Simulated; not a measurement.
# LuBi: the cost of one run

Computed with an electronic-structure code (reference: DFT, PBE, plane waves, PAW, unless a step's input says otherwise).

1 further run of the same task is left out (for a known fault of the program).

### 1 The system as given

It takes space group Fm-3m (No. 225, cubic). Conventional cell: a = 6.204 Å, b = 6.204 Å, c = 6.204 Å, α = 90.00°, β = 90.00°, γ = 90.00°. Around Lu (site symmetry m-3m) lie 6 Bi at 3.10 Å. Around Bi (site symmetry m-3m) lie 6 Lu at 3.10 Å.

Coordinates:

```cif
data_structure
_symmetry_space_group_name_H-M 'Fm-3m'
_symmetry_Int_Tables_number 225
_cell_length_a 6.2038
_cell_length_b 6.2038
_cell_length_c 6.2038
_cell_angle_alpha 90.000
_cell_angle_beta 90.000
_cell_angle_gamma 90.000
_cell_volume 238.76
loop_
_atom_site_label
_atom_site_type_symbol
_atom_site_symmetry_multiplicity
_atom_site_Wyckoff_symbol
_atom_site_fract_x
_atom_site_fract_y
_atom_site_fract_z
_atom_site_occupancy
Lu1 Lu 4 a 0.00000 0.00000 0.00000 1
Bi1 Bi 4 b 0.50000 0.00000 0.00000 1
```

### 2 Reference

The input, input.yaml:

```yaml
crystal:
  lattice:
    - [0.0, 3.1018917085, 3.1018917085]
    - [3.1018917085, 0.0, 3.1018917085]
    - [3.1018917085, 3.1018917085, 0.0]
  atoms:
    - { symbol: Lu, position: [0.0, 0.0, 0.0] }
    - { symbol: Bi, position: [0.5, 0.5, 0.5] }
kpoints:
  mp_grid: { grid: [6, 6, 6] }
hamiltonian:
  xc: pbe
scf:
  occupations: { method: fermi_dirac, width: 0.02 }
  n_extra_bands: 4
output:
  forces: true
  stress: true
  eigenvalues: true
```

Run with:

```
$ dft run input.yaml --threads 4 --pin off --max-ram 3686MiB --backend cpu --events-out ev --progress --plain --runs-dir out
```

Q: Estimate wall time and peak memory on 4 threads of Arm Neoverse N1, shared host.

About 1.1 s, with a peak of 0.42 GiB.
